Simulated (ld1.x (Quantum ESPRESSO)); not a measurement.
# Eu: related potentials compared

Aim: generate and test one potential in full, then change a few of its settings and see what happens to hardness, ghosts and transferability.

The numbers are computed with ld1.x (Quantum ESPRESSO) 7.5 (PBE, scalar-relativistic, spin-unpolarised reference atom).

1 further run of the same task is left out (it didn't finish).

## Step 1: Starting point

Typed settings, in words:

* element: europium (Eu, Z = 63)
* type: PAW
* frozen core: [Kr] 4d10
* valence charge: 17
* reference configuration: 4f7 5s2 5p6 5d0 6s0 6p0 (charge +2)
* partial waves: 5s (bound): rcut 2.30, rcutus 2.75 bohr; 6s (bound, empty): rcut 2.30, rcutus 2.75 bohr; 5p (bound): rcut 2.35, rcutus 2.70 bohr; 6p (bound, empty): rcut 2.35, rcutus 2.70 bohr; 5d (bound, empty): rcut 2.60, rcutus 3.55 bohr; 5d channel at 0.29 Ry: rcut 2.60, rcutus 3.55 bohr; 4f (bound): rcut 1.30, rcutus 1.40 bohr; 4f channel at 1.05 Ry: rcut 1.30, rcutus 1.40 bohr
* local potential: all-electron potential smoothed inside 1.10 bohr (lloc = -1)
* core correction: not asked for
* augmentation charge: PSQ, radius 1.00 bohr

An earlier all-electron run gives the scale for the radii.

All-electron outer shells of the reference configuration (PBE, scalar-relativistic, ld1.x):

| shell | level (eV) | outermost node (bohr) | outermost maximum (bohr) |
| --- | --- | --- | --- |
| 4p | -271.72 | 0.30 | 0.55 |
| 4d | -148.25 | 0.27 | 0.57 |
| 5s | -58.23 | 0.67 | 1.23 |
| 5p | -37.27 | 0.72 | 1.41 |
| 4f | -16.15 | – | 0.60 |
| 6s | -13.97 | 1.64 | 3.18 |
| 5d | -13.62 | 0.81 | 2.00 |
| 6p | -9.89 | 1.95 | 3.88 |

## Step 2: Generation of the first potential

The input, Eu.in:

```
 &input
   title='Eu', zed=63., rel=1, dft='PBE', iswitch=3,
   config='[Xe] 4f7 5d0 6s0 6p0',
   nld=4, rlderiv=3.85, eminld=-6.0, emaxld=5.0, deld=0.02
 /
 &inputp
   pseudotype=3, lpaw=.true., tm=.true., lloc=-1, rcloc=1.10,
   nlcc=.false.,
   which_augfun='PSQ', rmatch_augfun=1.00,
   file_pseudopw='Eu.UPF', file_wfcaegen='ae.wfc', file_wfcncgen='nc.wfc', file_beta='beta', file_chi='chi', file_wfcusgen='us.wfc'
 /
8
5S  1  0   2.00   0.00  2.30  2.75  0.0
6S  2  0   0.00   0.00  2.30  2.75  0.0
5P  2  1   6.00   0.00  2.35  2.70  0.0
6P  3  1   0.00   0.00  2.35  2.70  0.0
5D  3  2   0.00   0.00  2.60  3.55  0.0
5D  3  2   0.00   0.29  2.60  3.55  0.0
4F  4  3   7.00   0.00  1.30  1.40  0.0
4F  4  3   0.00   1.05  1.30  1.40  0.0
 &test
   configts(1)='4f7 5s2 5p6 5d0 6s0 6p0'
 /
```

Command:

```console
ld1.x < Eu.in > Eu.out
```

The output, Eu.out (without the banner and most projector matrices):

```text
     Program LD1 v.7.5
     --------------------------- All-electron run ----------------------------

     Eu
     scalar relativistic calculation

     atomic number is 63.00
     dft =PBE   lsd =0 sic =0 latt =0  beta=0.20 tr2=1.0E-14
     Exchange-correlation= PBE
                           (   1   4   3   4   0   0   0)
     mesh =1261 r(mesh) = 100.16965 a.u. xmin = -7.00 dx = 0.01250
     1 Ry =  13.60569312 eV, c = 137.03599908

     n l     nl                  e(Ry)          e(Ha)          e(eV)
     1 0     1S 1( 2.00)     -3556.2312     -1778.1156    -48384.9900
     2 0     2S 1( 2.00)      -584.8002      -292.4001     -7956.6123
     2 1     2P 1( 6.00)      -521.1085      -260.5543     -7090.0429
     3 0     3S 1( 2.00)      -129.4521       -64.7260     -1761.2855
     3 1     3P 1( 6.00)      -109.6341       -54.8171     -1491.6479
     4 0     4S 1( 2.00)       -26.4882       -13.2441      -360.3907
     4 1     4P 1( 6.00)       -19.9714        -9.9857      -271.7244
     3 2     3D 1(10.00)       -83.1548       -41.5774     -1131.3786
     5 0     5S 1( 2.00)        -4.2801        -2.1401       -58.2337
     5 1     5P 1( 6.00)        -2.7391        -1.3695       -37.2667
     4 2     4D 1(10.00)       -10.8960        -5.4480      -148.2482
     4 3     4F 1( 7.00)        -1.1869        -0.5935       -16.1487
     5 2     5D 1( 0.00)        -1.0012        -0.5006       -13.6214
     6 0     6S 1( 0.00)        -1.0265        -0.5132       -13.9657
     6 1     6P 1( 0.00)        -0.7271        -0.3636        -9.8930

     final scf error:  2.2E-15 reached in  30 iterations

     Etot =  -21686.866256 Ry,  -10843.433128 Ha, -295064.847080 eV

     Ekin =   23235.832251 Ry,   11617.916125 Ha,  316139.603060 eV
     Encl =  -52802.471016 Ry,  -26401.235508 Ha, -718414.216775 eV
     Eh   =    8363.211881 Ry,    4181.605940 Ha,  113787.294371 eV
     Exc  =    -483.439372 Ry,    -241.719686 Ha,   -6577.527737 eV

     normalization and overlap integrals

     s(1S/1S) =  1.000000  <r> =   0.0223  <r2> =    0.0007  r(max) =   0.0142
     s(2S/2S) =  1.000000  <r> =   0.0951  <r2> =    0.0107  r(max) =   0.0806
     s(2P/2P) =  1.000000  <r> =   0.0839  <r2> =    0.0086  r(max) =   0.0652
     s(3S/3S) =  1.000000  <r> =   0.2495  <r2> =    0.0711  r(max) =   0.2275
     s(3P/3P) =  1.000000  <r> =   0.2480  <r2> =    0.0713  r(max) =   0.2247
     s(4S/4S) =  1.000000  <r> =   0.5661  <r2> =    0.3616  r(max) =   0.5256
     s(4P/4P) =  1.000000  <r> =   0.5995  <r2> =    0.4087  r(max) =   0.5526
     s(3D/3D) =  1.000000  <r> =   0.2259  <r2> =    0.0600  r(max) =   0.1839
     s(5S/5S) =  1.000000  <r> =   1.3790  <r2> =    2.1392  r(max) =   1.2298
     s(5P/5P) =  1.000000  <r> =   1.6167  <r2> =    2.9656  r(max) =   1.4111
     s(4D/4D) =  1.000000  <r> =   0.6543  <r2> =    0.4970  r(max) =   0.5737
     s(4F/4F) =  1.000000  <r> =   0.9559  <r2> =    1.2388  r(max) =   0.5956
     s(5D/5D) =  1.000000  <r> =   2.5231  <r2> =    7.4329  r(max) =   2.0024
     s(6S/6S) =  1.000000  <r> =   3.5125  <r2> =   13.7671  r(max) =   3.1799
     s(6P/6P) =  1.000000  <r> =   4.2821  <r2> =   20.5142  r(max) =   3.8840

     ------------------------ End of All-electron run ------------------------

     --------------------- Generating PAW atomic setup --------------------

      Generating local potential from pseudized AE potential:
      Matching radius rcloc =   1.1000

      Local pseudo, rcloc= 1.113 Estimated cut-off energy=    19.66 Ry

      Computing core charge for PAW:

       r > 0.87 : true rho core
       r < 0.87 : rho core = a sin(br)/r    a=  34.85  b=   3.07

      Integrated core pseudo-charge :  13.00
      Wfc-us  5S rcutus= 2.737  Estimated cut-off energy=     7.77 Ry
      Wfc-us  6S rcutus= 2.737  Estimated cut-off energy=    15.96 Ry
      Wfc-us  5P rcutus= 2.669  Estimated cut-off energy=    12.10 Ry
      Wfc-us  6P rcutus= 2.669  Estimated cut-off energy=    22.74 Ry
      Wfc-us  5D rcutus= 3.514  Estimated cut-off energy=     9.56 Ry
      Wfc-us  5D rcutus= 3.514  Estimated cut-off energy=     8.18 Ry
      Wfc-us  4F rcutus= 1.394  Estimated cut-off energy=    81.51 Ry
      Wfc-us  4F rcutus= 1.394  Estimated cut-off energy=   135.58 Ry

     Required augmentation: PSQ   radius:    1.000000

     Q pseudized with Bessel functions
     Expected ecutrho=     549.8557 due to l1=  3   l2=  3

     Estimated PAW energy = -640.723179 Ryd

     The PAW screened D coefficients
     6.26352    10.83381     0.00000     0.00000     0.00000     0.00000
     0.00000     0.00000
    10.83381    13.45188     0.00000     0.00000     0.00000     0.00000
     0.00000     0.00000
     0.00000     0.00000     1.15729     2.91393     0.00000     0.00000
     0.00000     0.00000
     0.00000     0.00000     2.91393     3.20268     0.00000     0.00000
     0.00000     0.00000
     0.00000     0.00000     0.00000     0.00000    -0.22384    -0.15566
     0.00000     0.00000
     0.00000     0.00000     0.00000     0.00000    -0.15566     0.08472
     0.00000     0.00000
     0.00000     0.00000     0.00000     0.00000     0.00000     0.00000
    -2.05745    -1.22366
     0.00000     0.00000     0.00000     0.00000     0.00000     0.00000
    -1.22366    -2.74594

     The PAW descreened D coefficients (US)
     2.17865     1.17810     0.00000     0.00000     0.00000     0.00000
     0.00000     0.00000
     1.17810    -1.39640     0.00000     0.00000     0.00000     0.00000
     0.00000     0.00000
     0.00000     0.00000     3.57324     0.60916     0.00000     0.00000
     0.00000     0.00000
     0.00000     0.00000     0.60916    -1.29350     0.00000     0.00000
     0.00000     0.00000
     0.00000     0.00000     0.00000     0.00000     2.53470     2.29407
     0.00000     0.00000
     0.00000     0.00000     0.00000     0.00000     2.29407     1.98771
     0.00000     0.00000
     0.00000     0.00000     0.00000     0.00000     0.00000     0.00000
    14.47721     8.63493
     0.00000     0.00000     0.00000     0.00000     0.00000     0.00000
     8.63493     2.07216

     ------------------- End of pseudopotential generation -------------------

     [... the all-electron block is printed once more ...]


     Computing logarithmic derivative in   3.85988
     Computing logarithmic derivative in   3.85988
     Computing the partial wave expansion
     R is outside the sphere for l=    0 j= 0.00
     R is outside the sphere for l=    0 j= 0.00
     R is outside the sphere for l=    1 j= 0.00
     R is outside the sphere for l=    1 j= 0.00
     R is outside the sphere for l=    2 j= 0.00
     R is outside the sphere for l=    2 j= 0.00
     R is outside the sphere for l=    3 j= 0.00
     R is outside the sphere for l=    3 j= 0.00

     ---------------------- Testing the pseudopotential ----------------------

     Eu
     scalar relativistic calculation

     atomic number is 63.00   valence charge is 17.00
     dft = SLA  PW   PBX  PBC   lsd =0 sic =0 latt =0  beta=0.20 tr2=1.0E-14
     mesh =1261 r(mesh) = 100.16965 xmin = -7.00 dx = 0.01250

     n l     nl             e AE (Ry)        e PS (Ry)    De AE-PS (Ry)
     4 3     4F   1( 7.00)       -1.18690       -1.18690       -0.00000
     1 0     5S   1( 2.00)       -4.28010       -4.28010        0.00000
     2 1     5P   1( 6.00)       -2.73905       -2.73905        0.00000
     3 2     5D   1( 0.00)       -1.00115       -1.00115        0.00000
     2 0     6S   1( 0.00)       -1.02646       -1.02646        0.00000
     3 1     6P   1( 0.00)       -0.72712       -0.72712        0.00001

     eps = 3.3E-15  iter =  4

     Etot =  -21686.866256 Ry,  -10843.433128 Ha, -295064.847080 eV
     Etotps =  -640.723168 Ry,    -320.361584 Ha,   -8717.482807 eV

     Ekin =     368.614335 Ry,     184.307168 Ha,    5015.253525 eV
     Encl =    -687.396773 Ry,    -343.698387 Ha,   -9352.509548 eV
     Ehrt =     161.498643 Ry,      80.749321 Ha,    2197.300971 eV
     Ecxc =    -483.439373 Ry,    -241.719687 Ha,   -6577.527754 eV

     ---------------------- End of pseudopotential test ----------------------
```

Wall time 1.8 s (1 thread, shared host). (Generation and the later configuration tests together.)

All-electron and pseudo partial waves u(r) = r·R(r), from the program's wave files:

```tsv
r (bohr)	5d AE	5d PS
0.178	0.1604	0.0010
0.355	-0.1776	0.0080
0.533	-0.2763	0.0261
0.710	-0.1279	0.0584
0.888	0.0902	0.1064
1.065	0.2885	0.1683
1.243	0.4438	0.2414
1.420	0.5525	0.3195
1.598	0.6222	0.3974
1.775	0.6601	0.4679
1.953	0.6742	0.5263
2.130	0.6705	0.5679
2.308	0.6542	0.5911
2.485	0.6295	0.5961
2.662	0.5990	0.5849
2.840	0.5649	0.5610
3.018	0.5288	0.5286
3.195	0.4918	0.4922
3.373	0.4546	0.4546
3.550	0.4180	0.4180
3.728	0.3822	0.3822
3.905	0.3480	0.3480
4.083	0.3153	0.3153
4.260	0.2848	0.2848
4.438	0.2562	0.2562
4.615	0.2298	0.2298
```

## Step 3: Transferability test

The input, Eu.test.in:

```
 &input
   title='Eu', zed=63., rel=1, dft='PBE', iswitch=2,
   config='[Xe] 4f7 5d0 6s0 6p0'
 /
 &test
   file_pseudo='Eu.UPF', nconf=8,
   configts(1)='4f7 5s2 5p6 5d0 6s0 6p0',
   configts(2)='4f7 5s2 5p6 5d0 6s2 6p0',
   configts(3)='4f7 5s2 5p6 5d0 6s1 6p0',
   configts(4)='4f6 5s2 5p6 5d0 6s0 6p0',
   configts(5)='4f7 5s2 5p6 5d0 6s1.5 6p0',
   configts(6)='4f6 5s2 5p6 5d1 6s2 6p0',
   configts(7)='4f5 5s2 5p6 5d0 6s0 6p0',
   configts(8)='4f7 5s2 5p6 5d0 6s1 6p1'
 /
```

Command:

```console
ld1.x < Eu.test.in > Eu.test.out
```

Eu.test.out, the pseudopotential blocks, each with the warnings that came before it:

```text
     ---------------------- Testing the pseudopotential ----------------------

     Eu
     scalar relativistic calculation

     atomic number is 63.00   valence charge is 17.00
     dft =SLA  PW   PBX  PBC   lsd =0 sic =0 latt =0  beta=0.20 tr2=1.0E-14
     mesh =1261 r(mesh) = 100.16965 xmin = -7.00 dx = 0.01250

     n l     nl             e AE (Ry)        e PS (Ry)    De AE-PS (Ry)
     4 3     4F   1( 7.00)       -1.18690       -1.18690       -0.00000
     1 0     5S   1( 2.00)       -4.28010       -4.28010        0.00000
     2 1     5P   1( 6.00)       -2.73905       -2.73905        0.00000
     3 2     5D   1( 0.00)       -1.00115       -1.00115        0.00000
     2 0     6S   1( 0.00)       -1.02646       -1.02646        0.00000
     3 1     6P   1( 0.00)       -0.72712       -0.72712        0.00001

     eps = 3.3E-15  iter =  4

     Etot =  -21686.866256 Ry,  -10843.433128 Ha, -295064.847080 eV
     Etotps =  -640.723168 Ry,    -320.361584 Ha,   -8717.482807 eV

     Ekin =     368.614335 Ry,     184.307168 Ha,    5015.253525 eV
     Encl =    -687.396773 Ry,    -343.698387 Ha,   -9352.509548 eV
     Ehrt =     161.498643 Ry,      80.749321 Ha,    2197.300971 eV
     Ecxc =    -483.439373 Ry,    -241.719687 Ha,   -6577.527754 eV

     ---------------------- End of pseudopotential test ----------------------

     Warning: n=3, l=1 expected 1 nodes, found 2
     ---------------------- Testing the pseudopotential ----------------------

     Eu
     [...]
     n l     nl             e AE (Ry)        e PS (Ry)    De AE-PS (Ry)
     4 3     4F   1( 7.00)       -0.19965       -0.19505       -0.00460
     1 0     5S   1( 2.00)       -3.28277       -3.27736       -0.00540  !
     2 1     5P   1( 6.00)       -1.74730       -1.74321       -0.00409
     3 2     5D   1( 0.00)       -0.11443       -0.11346       -0.00097
     2 0     6S   1( 2.00)       -0.26626       -0.26540       -0.00086
     3 1     6P   1( 0.00)       -0.08792       -0.08792        0.00000

     eps = 2.7E-15  iter = 16

     Etot =  -21688.134426 Ry,  -10844.067213 Ha, -295082.101416 eV
     Etotps =  -641.990630 Ry,    -320.995315 Ha,   -8734.727504 eV
     dEtot_ae =      -1.268170 Ry
     dEtot_ps =      -1.267462 Ry,   Delta E=      -0.000708 Ry

     [...]
     ---------------------- End of pseudopotential test ----------------------

     ---------------------- Testing the pseudopotential ----------------------

     Eu
     [...]
     n l     nl             e AE (Ry)        e PS (Ry)    De AE-PS (Ry)
     4 3     4F   1( 7.00)       -0.65419       -0.65026       -0.00394
     1 0     5S   1( 2.00)       -3.74202       -3.73850       -0.00352
     2 1     5P   1( 6.00)       -2.20537       -2.20253       -0.00284
     3 2     5D   1( 0.00)       -0.52385       -0.52275       -0.00110
     2 0     6S   1( 1.00)       -0.62670       -0.62601       -0.00069
     3 1     6P   1( 0.00)       -0.39243       -0.39243        0.00000

     eps = 3.4E-15  iter = 12

     Etot =  -21687.692061 Ry,  -10843.846031 Ha, -295076.082731 eV
     Etotps =  -641.548933 Ry,    -320.774466 Ha,   -8728.717903 eV
     dEtot_ae =      -0.825805 Ry
     dEtot_ps =      -0.825764 Ry,   Delta E=      -0.000041 Ry

     [...]
     ---------------------- End of pseudopotential test ----------------------
```

5 tests gave no usable energy difference (4f6 5s2 5p6 5d0 6s0 6p0; 4f7 5s2 5p6 5d0 6s1.5 6p0; 4f6 5s2 5p6 5d1 6s2 6p0; 4f5 5s2 5p6 5d0 6s0 6p0; others); the test run stopped with "negative rho".

Excitation and ionisation energies from 4f7 5s2 5p6 5d0 6s0 6p0, with the error of the potential. A star marks tests that logged a warning.

```tsv
valence configuration	charge	ΔE all-electron (eV)	error AE − PS (meV)
4f7 5s2 5p6 5d0 6s2 6p0 *	0	-17.254	-9.6
4f7 5s2 5p6 5d0 6s1 6p0	+1	-11.236	-0.6
```

## Step 4: Logarithmic derivatives

Taken from the files of the generation run. The phase is arctan(r·u′/u) with u = r·R, unwrapped, with energies in Ry. A pole is an energy at which the radial function vanishes at the test radius. The pseudo phase is shifted by a multiple of π to meet the all-electron one at the reference energy. Levels narrower than the energy grid can be missing from the poles. Left out: s, p, where the overlap operator is not positive , so their phases aren't trusted. The last column is the largest difference on the grid between −1 and +1 Ry.

| channel | radius (bohr) | reference (Ry) | poles AE | poles PS | window around the reference with phases within 0.05 rad (Ry) | largest difference near zero (rad) |
| --- | --- | --- | --- | --- | --- | --- |
| d | 3.86 | -1.00 | -0.79, 2.08 | -0.79, 1.56, 3.32 | below 1.3 | 0.023 |
| f | 3.86 | -1.19 | -1.18, 1.08, 4.37 | -1.18, 1.08, 4.36 | the whole range | 0.000 |

Phases (rad) along the scan:

```tsv
E (Ry)	d AE	d PS	f AE	f PS
-6.00	1.456	1.456	1.461	1.461
-5.48	1.450	1.450	1.456	1.456
-4.96	1.443	1.442	1.450	1.450
-4.44	1.433	1.433	1.442	1.442
-3.92	1.422	1.421	1.433	1.433
-3.40	1.407	1.406	1.421	1.421
-2.88	1.386	1.385	1.407	1.407
-2.36	1.353	1.352	1.386	1.386
-1.84	1.289	1.288	1.355	1.355
-1.32	1.018	1.014	1.286	1.286
-0.80	-1.563	-1.564	-1.914	-1.914
-0.28	-1.842	-1.844	-2.250	-2.250
0.24	-2.382	-2.383	-4.061	-4.061
0.76	-4.205	-4.228	-4.608	-4.608
1.28	-4.564	-4.608	-4.760	-4.760
1.80	-4.675	-4.845	-4.899	-4.899
2.32	-4.741	-7.620	-5.359	-5.360
2.84	-4.804	-7.798	-7.410	-7.412
3.36	-4.898	-7.858	-7.713	-7.714
3.88	-5.188	-7.904	-7.803	-7.804
4.40	-7.114	-7.957	-7.857	-7.858
4.92	-7.640	-8.054	-7.903	-7.904
```

## Step 5: Cutoff and ghost test in a Bessel basis

This step uses the generator's waves and projectors in a separate script. Basis: spherical Bessel functions vanishing at 20 bohr, q² up to the cutoff; potential fixed at the reference.

No cutoffs are read. The overlap operator is not positive in s, p (lowest eigenvalue -0.548), so the test is not defined there. The ghost test is not conclusive.

(Continued in part 2 of 2.)
